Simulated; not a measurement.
# ZnGe3: single points about a listed cell

A set of self-consistent runs on ZnGe3 under moves of single atoms, further strains and shifts, distortions that keep the symmetry, to map its energy surface near the listed cell.

Method: DFT PBEsol, scalar-relativistic, plane waves, PAW.

**1. The starting structure**

The structure is cubic, space group Pm-3m (No. 221). Conventional cell: a = 4.222 Å, b = 4.222 Å, c = 4.222 Å, α = 90.00°, β = 90.00°, γ = 90.00°. Around Zn (site symmetry m-3m) lie 12 Ge at 2.99 Å. Ge (site symmetry 4/mmm) is surrounded by 8 Ge at 2.99 Å and 4 Zn at 2.99 Å.

As a file:

```cif
data_structure
_symmetry_space_group_name_H-M 'Pm-3m'
_symmetry_Int_Tables_number 221
_cell_length_a 4.2224
_cell_length_b 4.2224
_cell_length_c 4.2224
_cell_angle_alpha 90.000
_cell_angle_beta 90.000
_cell_angle_gamma 90.000
_cell_volume 75.28
loop_
_atom_site_label
_atom_site_type_symbol
_atom_site_symmetry_multiplicity
_atom_site_Wyckoff_symbol
_atom_site_fract_x
_atom_site_fract_y
_atom_site_fract_z
_atom_site_occupancy
Zn1 Zn 1 b 0.50000 0.50000 0.50000 1
Ge1 Ge 3 d 0.50000 0.00000 0.00000 1
```

The structure comes from the Materials Project (structure only).

**2. A distortion of lower symmetry**

The change: strain xx, yy, zz, yz, xz, xy = +0.3, +5.6, +7.0, +0.0, -2.4, +0.0 %; atoms moved by 0.10 Å root mean square, at most 0.15 Å.

Contents of input.yaml:

```yaml
crystal:
  lattice:
    - [4.2360856797, 0.0, -0.100534463]
    - [0.0, 4.4596598006, 0.0]
    - [-0.100534463, 0.0, 4.5192373425]
  atoms:
    - { symbol: Zn, position: [0.0039381507, 0.0, 0.0285061695] }
    - { symbol: Ge, position: [0.0120639212, 0.5, 0.5026008693] }
    - { symbol: Ge, position: [0.5016456082, 0.0, 0.4996982292] }
    - { symbol: Ge, position: [0.4823523198, 0.5, -0.030805268] }
basis:
  ecutwfc: 420
kpoints:
  mp_grid: { grid: [10, 8, 8] }
hamiltonian:
  xc: pbesol
scf:
  occupations: { method: gaussian, width: 0.1 }
output:
  forces: true
  stress: true
  eigenvalues: true
```

Launch:

```sh
dft run input.yaml --threads 1 --pin off --max-ram 1331MiB --backend cpu --events-out ev --progress --plain --runs-dir out
```

What it wrote, shortened:

```text
Warning: RAYON_NUM_THREADS=1 ignored (pool sized by the plan → 1); use --threads N
[...]
Pseudopotentials: kind: paw
Pseudopotential: Zn, paw, valence charge 12, recommended cutoff 420 eV (normal), Zn.paw
Pseudopotential: Ge, paw, valence charge 14, recommended cutoff 420 eV (normal), Ge.paw
Functional definition: PBEsol
[...]
Crystal: 4 atoms, lattice volume = 85.330 Å³
Basis set: ecut = 420 eV, 1675 PW (Γ), exchange–correlation on 60×60×64 points (8 copies of the dense FFT grid, shifted against one another)
Bands: 33, of which v1, the nominal top of the filled ones, is band 27 counted from 1 (26 counted from 0)
Symmetry: 2 space group operations
Space group: Pm (ITA 6), of the structure as read, at distance tolerance 4.4e-5 Å
k-points: 210 of 640 (time reversal used)
[...]
SCF iter   1: F=—  HF=-16039.901206 eV  |F-HF|=—  |Δ(HF+E_count)|=         —  Δρ=2.22e-3  dr2=2.91e-3  ethr=1.77e-3  ⟨swp⟩=5.8  Hψ=27461  notcnv=0  defer=14
[...]
SCF iter   8: F=-16039.898842 eV  HF=-16039.898842 eV  |F-HF|=3.70e-8  |Δ(HF+E_count)|=   1.61e-8  Δρ=4.94e-6  dr2=1.65e-8  ethr=1.46e-10  ⟨swp⟩=4.0  Hψ=22487  notcnv=0
[...]
SCF converged after 8 iterations
Free energy (F): -16039.898842 eV
[...]
E sigma→0 (E₀):  -16039.893723 eV
Entropy (-TS):   -0.010237 eV (-2.559 meV/atom)
Fermi energy:    8.537577 eV
[...]
--- Forces (eV/Å), atoms counted from 1 ---
  atom   1  Zn    -0.06484223     0.00000000     0.02339100
  atom   2  Ge    -0.03032129     0.00000000     0.03518737
  atom   3  Ge     0.05956459     0.00000000     0.06430111
  atom   4  Ge     0.03559995    -0.00000000    -0.12287890
[...]
--- Stress (GPa, compression-positive) ---
       -9.249724       0.000000       0.472384
        0.000000      -8.953733      -0.000000
        0.472384      -0.000000      -8.545833
  P = ⅓ Tr σ = -8.9164 GPa (-89.164 kbar)
--- Band table (eV; the first three rows and the last of 210) ---
[...]
```

It took 87 s on 1 thread of an x86-64 CPU, shared host; peak memory 0.68 GiB.

**3. One atom moved**

Against the listed cell: atom 3 (Ge) moved by 0.37 Å.

Contents of input.yaml:

```yaml
crystal:
  lattice:
    - [4.222363, 0.0, 0.0]
    - [0.0, 4.222363, 0.0]
    - [0.0, 0.0, 4.222363]
  atoms:
    - { symbol: Zn, position: [0.0, 0.0, 0.0] }
    - { symbol: Ge, position: [0.0, 0.5, 0.5] }
    - { symbol: Ge, position: [0.436320018, 0.044813769, 0.4572893188] }
    - { symbol: Ge, position: [0.5, 0.5, 0.0] }
basis:
  ecutwfc: 420
kpoints:
  mp_grid: { grid: [10, 10, 10] }
hamiltonian:
  xc: pbesol
scf:
  occupations: { method: gaussian, width: 0.1 }
output:
  forces: true
  stress: true
  eigenvalues: true
  populations: true
  write_density: true
  write_potential: true
  elf: true
  volumetric_format: npy
```

Launch:

```sh
dft run input.yaml --threads 1 --pin off --max-ram 1331MiB --backend cpu --events-out ev --progress --plain --runs-dir out
```

What it wrote:

```text
Warning: RAYON_NUM_THREADS=1 ignored (pool sized by the plan → 1); use --threads N
Engine: dft, x86_64-unknown-linux-gnu
Pseudopotentials: kind: paw
Pseudopotential: Zn, paw, valence charge 12, recommended cutoff 420 eV (normal), Zn.paw
Pseudopotential: Ge, paw, valence charge 14, recommended cutoff 420 eV (normal), Ge.paw
Functional definition: PBEsol
  exchange = pbesol_x
  correlation = pbesol_c
Crystal: 4 atoms, lattice volume = 75.278 Å³
Basis set: ecut = 420 eV, 1419 PW (Γ), exchange–correlation on 60×60×60 points (8 copies of the dense FFT grid, shifted against one another)
Bands: 33, of which v1, the nominal top of the filled ones, is band 27 counted from 1 (26 counted from 0)
Symmetry: 1 space group operations
Space group: P1 (ITA 1), of the structure as read, at distance tolerance 4.2e-5 Å
k-points: 504 of 1000 (time reversal used)
Non-local potential: Zn, projectors of the file, l = 0: 2, l = 1: 2, l = 2: 3, l = 3: 1
Non-local potential: Ge, projectors of the file, l = 0: 2, l = 1: 2, l = 2: 3, l = 3: 1
PAW form: soft (Blöchl's): semilocal exchange-correlation on the pseudo side does not see the compensation charge
PAW frozen core: Zn, regenerated for the run's functional, and the local potential with it (the file was generated under x = pbe(κ = 0.804, μ = 0.2195149727645171), c = pbe(β = 0.06672455060314922))
PAW frozen core: Ge, regenerated for the run's functional, and the local potential with it (the file was generated under x = pbe(κ = 0.804, μ = 0.2195149727645171), c = pbe(β = 0.06672455060314922))
PAW one-centre angular grid: Zn, 590 points (default); XC on 64 Gauss nodes
PAW one-centre angular grid: Ge, 590 points (default); XC on 64 Gauss nodes
Initial density: superposition of atomic densities (neutral atoms: chi_scale 0, normalization atom), corrected by the library's trained network
Initial wavefunctions: pseudopotential atomic-orbital guess
Functional: x = pbesol(κ = 0.804, μ = 0.12345679012345678), c = pbesol(β = 0.046)
SCF iter   1: F=—  HF=-16040.304240 eV  |F-HF|=—  |Δ(HF+E_count)|=         —  Δρ=2.27e-3  dr2=3.05e-3  ethr=1.77e-3  ⟨swp⟩=5.6  Hψ=66535  notcnv=0  defer=38
preconditioner: auto → Kerker (q_TF=auto, 2.581 Å⁻¹)  [metal: Δε(μ)=0.004 eV  Ē_g=19.448 eV  σ=0.100 eV  W_gap=0.02  n_scr=26 (ndim 8)  ℏωp=31.5 eV  f_vac=0.000  D(μ)=1.26/eV (n_scr^D=6)]
SCF iter   2: F=—  HF=-16040.302183 eV  |F-HF|=—  |Δ(HF+E_count)|=   2.06e-3  Δρ=7.89e-4  dr2=5.24e-4  ethr=5.64e-6  ⟨swp⟩=2.1  Hψ=32148  notcnv=0  defer=48
SCF iter   3: F=—  HF=-16040.302055 eV  |F-HF|=—  |Δ(HF+E_count)|=   1.29e-4  Δρ=5.90e-4  dr2=3.44e-4  ethr=9.70e-7  ⟨swp⟩=2.0  Hψ=19245  notcnv=0  defer=48
SCF iter   4: F=—  HF=-16040.301982 eV  |F-HF|=—  |Δ(HF+E_count)|=   7.32e-5  Δρ=1.86e-4  dr2=4.43e-5  ethr=6.37e-7  ⟨swp⟩=2.0  Hψ=20703  notcnv=0  defer=48
SCF iter   5: F=—  HF=-16040.301986 eV  |F-HF|=—  |Δ(HF+E_count)|=   3.86e-6  Δρ=8.81e-5  dr2=5.45e-6  ethr=8.21e-8  ⟨swp⟩=2.0  Hψ=21432  notcnv=0  defer=48
SCF iter   6: F=—  HF=-16040.301985 eV  |F-HF|=—  |Δ(HF+E_count)|=   4.88e-8  Δρ=1.44e-5  dr2=1.73e-7  ethr=1.01e-8  ⟨swp⟩=2.0  Hψ=21478  notcnv=0  defer=48
```

Wall time 3.2 min (1 thread of an x86-64 CPU, shared host).

The run hit its time limit, so its numbers aren't used.

**4. A distortion that keeps the symmetry**

What differs from the listed cell: strain xx, yy, zz, yz, xz, xy = +1.6, +1.6, +1.6, +0.0, +0.0, +0.0 %.

Contents of input.yaml:

```yaml
crystal:
  lattice:
    - [4.2900897025, 0.0, 0.0]
    - [0.0, 4.2900897025, 0.0]
    - [0.0, 0.0, 4.2900897025]
  atoms:
    - { symbol: Zn, position: [0.0, 0.0, 0.0] }
    - { symbol: Ge, position: [0.0, 0.5, 0.5] }
    - { symbol: Ge, position: [0.5, 0.0, 0.5] }
    - { symbol: Ge, position: [0.5, 0.5, 0.0] }
basis:
  ecutwfc: 420
kpoints:
  mp_grid: { grid: [8, 8, 8] }
hamiltonian:
  xc: pbesol
scf:
  occupations: { method: gaussian, width: 0.1 }
output:
  forces: true
  stress: true
  eigenvalues: true
```

Launch:

```sh
dft run input.yaml --threads 1 --pin off --max-ram 1331MiB --backend cpu --events-out ev --progress --plain --runs-dir out
```

What it wrote, shortened:

```text
Warning: RAYON_NUM_THREADS=1 ignored (pool sized by the plan → 1); use --threads N
[...]
Pseudopotentials: kind: paw
Pseudopotential: Zn, paw, valence charge 12, recommended cutoff 420 eV (normal), Zn.paw
Pseudopotential: Ge, paw, valence charge 14, recommended cutoff 420 eV (normal), Ge.paw
Functional definition: PBEsol
[...]
Crystal: 4 atoms, lattice volume = 78.959 Å³
Basis set: ecut = 420 eV, 1551 PW (Γ), exchange–correlation on 60×60×60 points (8 copies of the dense FFT grid, shifted against one another)
Bands: 33, of which v1, the nominal top of the filled ones, is band 27 counted from 1 (26 counted from 0)
Symmetry: 48 space group operations
Space group: Pm-3m (ITA 221), of the structure as read, at distance tolerance 4.3e-5 Å
k-points: 35 of 512
[...]
SCF iter   1: F=—  HF=-16040.187749 eV  |F-HF|=—  |Δ(HF+E_count)|=         —  Δρ=2.40e-3  dr2=2.61e-3  ethr=1.77e-3  ⟨swp⟩=5.7  Hψ=4541  notcnv=0  defer=1
[...]
SCF iter   7: F=-16040.185621 eV  HF=-16040.185621 eV  |F-HF|=3.46e-8  |Δ(HF+E_count)|=   9.59e-8  Δρ=6.32e-6  dr2=3.01e-8  ethr=1.85e-10  ⟨swp⟩=6.9  Hψ=4658  notcnv=0
[...]
SCF converged after 7 iterations
Free energy (F): -16040.185621 eV
[...]
E sigma→0 (E₀):  -16040.178510 eV
Entropy (-TS):   -0.014222 eV (-3.556 meV/atom)
Fermi energy:    9.667380 eV
[...]
--- Forces (eV/Å), atoms counted from 1 ---
  atom   1  Zn    -0.00000000    -0.00000000     0.00000000
  atom   2  Ge     0.00000000    -0.00000000    -0.00000000
  atom   3  Ge    -0.00000000    -0.00000000    -0.00000000
  atom   4  Ge     0.00000000    -0.00000000     0.00000000
[...]
--- Stress (GPa, compression-positive) ---
       -6.192287       0.000000       0.000000
       -0.000000      -6.192287       0.000000
        0.000000       0.000000      -6.192287
  P = ⅓ Tr σ = -6.1923 GPa (-61.923 kbar)
--- Band table (eV; the first three rows and the last of 35) ---
[...]
```

It took 8.5 s on 1 thread of an x86-64 CPU, shared host; peak memory 0.4 GiB.

**5. A change within the space group**

The change: strain xx, yy, zz, yz, xz, xy = +2.0, +2.0, +2.0, +0.0, +0.0, +0.0 %.

input.yaml: that of step 4 with these lines changed.

```diff
@@ -2,5 +2,5 @@
   lattice:
-    - [4.2900897025, 0.0, 0.0]
-    - [0.0, 4.2900897025, 0.0]
-    - [0.0, 0.0, 4.2900897025]
+    - [4.3049101966, 0.0, 0.0]
+    - [0.0, 4.3049101966, 0.0]
+    - [0.0, 0.0, 4.3049101966]
   atoms:
@@ -13,3 +13,3 @@
 kpoints:
-  mp_grid: { grid: [8, 8, 8] }
+  mp_grid: { grid: [10, 10, 10] }
 hamiltonian:
@@ -22 +22,6 @@
   eigenvalues: true
+  populations: true
+  write_density: true
+  write_potential: true
+  elf: true
+  volumetric_format: npy
```

Launch:

```sh
dft run input.yaml --threads 1 --pin off --max-ram 1331MiB --backend cpu --events-out ev --progress --plain --runs-dir out
```

What it wrote, shortened:

```text
Warning: RAYON_NUM_THREADS=1 ignored (pool sized by the plan → 1); use --threads N
[...]
Pseudopotentials: kind: paw
Pseudopotential: Zn, paw, valence charge 12, recommended cutoff 420 eV (normal), Zn.paw
Pseudopotential: Ge, paw, valence charge 14, recommended cutoff 420 eV (normal), Ge.paw
Functional definition: PBEsol
[...]
Crystal: 4 atoms, lattice volume = 79.780 Å³
Basis set: ecut = 420 eV, 1551 PW (Γ), exchange–correlation on 60×60×60 points (8 copies of the dense FFT grid, shifted against one another)
Bands: 33, of which v1, the nominal top of the filled ones, is band 27 counted from 1 (26 counted from 0)
Symmetry: 48 space group operations
Space group: Pm-3m (ITA 221), of the structure as read, at distance tolerance 4.3e-5 Å
k-points: 56 of 1000
[...]
SCF iter   1: F=—  HF=-16040.185879 eV  |F-HF|=—  |Δ(HF+E_count)|=         —  Δρ=1.87e-3  dr2=1.79e-3  ethr=1.77e-3  ⟨swp⟩=5.7  Hψ=7279  notcnv=0
[...]
SCF converged after 7 iterations
Free energy (F): -16040.183927 eV
[...]
E sigma→0 (E₀):  -16040.179551 eV
Entropy (-TS):   -0.008751 eV (-2.188 meV/atom)
Fermi energy:    9.487450 eV
[...]
--- Forces (eV/Å), atoms counted from 1 ---
  atom   1  Zn    -0.00000000    -0.00000000     0.00000000
  atom   2  Ge     0.00000000    -0.00000000     0.00000000
  atom   3  Ge     0.00000000    -0.00000000     0.00000000
  atom   4  Ge     0.00000000    -0.00000000    -0.00000000
[...]
--- Stress (GPa, compression-positive) ---
       -7.067920       0.000000       0.000000
       -0.000000      -7.067920      -0.000000
        0.000000      -0.000000      -7.067920
  P = ⅓ Tr σ = -7.0679 GPa (-70.679 kbar)
--- Band table (eV; the first three rows and the last of 56) ---
[...]
--- Löwdin populations: 4 sites ---
  site symbol       q [e]
     0     Zn     10.9511
     1     Ge     14.2644
     2     Ge     14.2644
     3     Ge     14.2644
  spilling = 0.004735 (of n_electrons = 54.000000)
```

It took 19 s on 1 thread of an x86-64 CPU, shared host; peak memory 0.42 GiB.

By site:

```tsv
atom	Löwdin electrons
Zn1	10.95
Ge2	14.26
Ge3	14.26
Ge4	14.26
```

The Löwdin counts miss 0.26 of the 54 electrons, which the atomic orbitals do not span, so they are no charges.

Density in a lattice plane of the grid's cell (edges 4.30 and 4.30 Å, at 0.000 of the third edge), which holds Zn and Ge.

Ten even steps from '0' (0.06 e/Å³) to '9' (56.34 e/Å³):
```
431000000000000000000013
110000000000000000000001
000000000000000000000000
000000000000000000000000
000000000000000000000000
000000000000000000000000
000000000000000000000000
000000000001110000000000
000000000014541000000000
000000000026962000000000
000000000014541000000000
000000000001110000000000
000000000000000000000000
000000000000000000000000
000000000000000000000000
000000000000000000000000
000000000000000000000000
110000000000000000000001
431000000000000000000013
852000000000000000000025
```
Columns run along the first of these edges and rows up along the second, over one cell in 24 and 20 even steps from the bottom left corner. Atoms in the plane (fractional): Zn at (0.00, 0.00), Ge at (0.50, 0.50).

ELF in the same plane.

Ten even steps from '0' (0.00) to '9' (0.44):
```
000134444332223344443100
001244444433333444444210
223444455555555555444432
444444567788888776544444
444455689999999998655444
444556899999999999865544
444467999987678999976444
333468999742224799986433
223469998510001589996432
223479997410801479997432
223469998510001589996432
333468999742224799986433
444467999987678999976444
444556899999999999865544
444455689999999998655444
444444567788888776544444
223444455555555555444432
001244444433333444444210
000134444332223344443100
000134444322222344443100
```
Columns run along the first of these edges and rows up along the second, over one cell in 24 and 20 even steps from the bottom left corner. Atoms in the plane (fractional): Zn at (0.00, 0.00), Ge at (0.50, 0.50).

Both are smooth fields of the valence electrons: close to the nuclei they are not physical.

Outside the cores ELF peaks at 0.45 on the Ge–Zn line, 1.2 Å from Ge.

**6. Results**

| step | case | energy (meV/atom) | pressure (GPa) | largest force (eV/Å) | gap on the mesh (eV) |
| --- | --- | --- | --- | --- | --- |
| 2 | a distortion of lower symmetry | +0.0 | -8.9 | 0.13 | 0.00 |
| 3 | one atom moved | timeout |  |  |  |
| 4 | a distortion that keeps the symmetry | -71.2* | -6.2 | 0.00 | 0.00 |
| 5 | a change within the space group | -71.5* | -7.1 | 0.00 | 0.00 |

Energies are counted from step 2, with the smearing taken to zero; a star marks another k mesh, which can shift energies by itself, so starred rows don't rank against the others. A gap of 0.00 means none on the mesh at this level.

Among the distorted cells of the listed formula and level the largest force, 0.13 eV/Å, acts on Ge4 in step 2. The distorted cells of the listed formula and level show no gap on the mesh.
